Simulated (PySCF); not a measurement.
# C8H12Br2O2: the cost of one run

The runs use PySCF 2.14.0, with density-fitted response routines of our own; the level of theory stands in each step. All values are computed, except where a source is named. Atoms are numbered from 0 throughout.

### 1 The molecule as given

24 atoms, charge 0, multiplicity 1; geometry from: GFN2-xTB.

Bonds of the start (Å): Br0–C1 1.94, C1–C2 1.51, C2–O3 1.41, O3–C4 1.41, C4–C5 1.46, C5–C6 1.20, C6–C7 1.46, C7–O8 1.41, O8–C9 1.41, C9–C10 1.51, C10–Br11 1.94, C1–H12 1.09, C1–H13 1.09, C2–H14 1.10, C2–H15 1.10, C4–H16 1.10, C4–H17 1.09, C7–H18 1.09, C7–H19 1.10, C9–H20 1.10, C9–H21 1.10, C10–H22 1.09, C10–H23 1.09.

### 2 Geometry optimisation at PBE0-D3(BJ)/def2-SVP

The job: settings as JSON, then the geometry in Å.

```
{"job": {"xc": "PBE0", "basis": "def2-SVP", "d3": "d3bj", "grid": 1, "kind": "geom"}, "charge": 0, "multiplicity": 1}
Br    -2.802150     0.696510    -2.422110
C     -1.343760     0.735220    -1.142480
C     -1.457970    -0.408570    -0.158740
O     -1.225990    -1.613760    -0.851280
C     -1.248640    -2.759420    -0.028680
C     -0.142450    -2.765920     0.919360
C      0.778250    -2.681700     1.683700
C      1.921190    -2.477260     2.562580
O      2.450730    -1.170930     2.443320
C      3.035110    -0.899740     1.193940
C      3.340690     0.582150     1.130860
Br     1.695870     1.610660     1.075500
H     -0.425070     0.652000    -1.719050
H     -1.384940     1.694980    -0.632260
H     -0.708250    -0.262890     0.633810
H     -2.454660    -0.421850     0.310410
H     -2.201800    -2.824920     0.521650
H     -1.166830    -3.612590    -0.709140
H      1.611710    -2.567320     3.607930
H      2.698040    -3.228520     2.345560
H      3.976010    -1.466050     1.079580
H      2.359760    -1.189990     0.375200
H      3.902080     0.835540     0.233590
H      3.873900     0.901510     2.024630
```

**Question.** How long does this first job take on 8 threads of Intel Xeon Platinum 8488C (Sapphire Rapids), shared host?

About 3.9 min.
